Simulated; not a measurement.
# CH2BNO: the cost of one run

Program: an electronic-structure code, Gaussian basis. Level of theory: the settings change from run to run. These are calculated values, not measurements.

## Step 1: The relaxed structure

The structure was relaxed beforehand with PBE0-D4 in a triple-zeta def2 set.

SMILES `BOC#N`, 6 atoms, charge 0, spin multiplicity 1.

Atoms are counted from 1 here; the program's logs count them from 0.

Bond lengths: B1–O2 1.382 Å, B1–H5 1.190 Å, B1–H6 1.187 Å, O2–C3 1.289 Å, C3–N4 1.152 Å. Angles: O2–B1–H5 119.1°, O2–B1–H6 114.6°, H5–B1–H6 126.4°, B1–O2–C3 122.7°, O2–C3–N4 177.0°.

## Step 2: B3LYP5/ANO-RCC-VTZP

Options: multiplicity 3, relativity set to none.

File in.yaml:

```yaml
crystal:
  periodic: [false, false, false]
  atoms:
    - {symbol: B, position_ang: [-0.574029, 0.783201, -0.169706]}
    - {symbol: O, position_ang: [0.332920, 0.121169, 0.635394]}
    - {symbol: C, position_ang: [0.829971, -1.026809, 0.325249]}
    - {symbol: N, position_ang: [1.306083, -2.051179, 0.100199]}
    - {symbol: H, position_ang: [-0.914580, 0.279115, -1.192332]}
    - {symbol: H, position_ang: [-0.938163, 1.830502, 0.254995]}
basis:
  gaussian: {orbitals: ANO-RCC-VTZP}
magnetization: {spin_polarized: true, initial_magnetization: 2}
hamiltonian: {xc: {name: B3LYP5}, pseudopotentials: {relativity: none}}
```

Launch:

```sh
$ dft run in.yaml --threads 2 --pin off --events-out ev --progress --plain --max-ram 4352MiB
```

Q: Estimate wall time and peak memory on 2 threads of Arm Neoverse V1, shared host.

About 14 s, with a peak of 0.48 GiB.
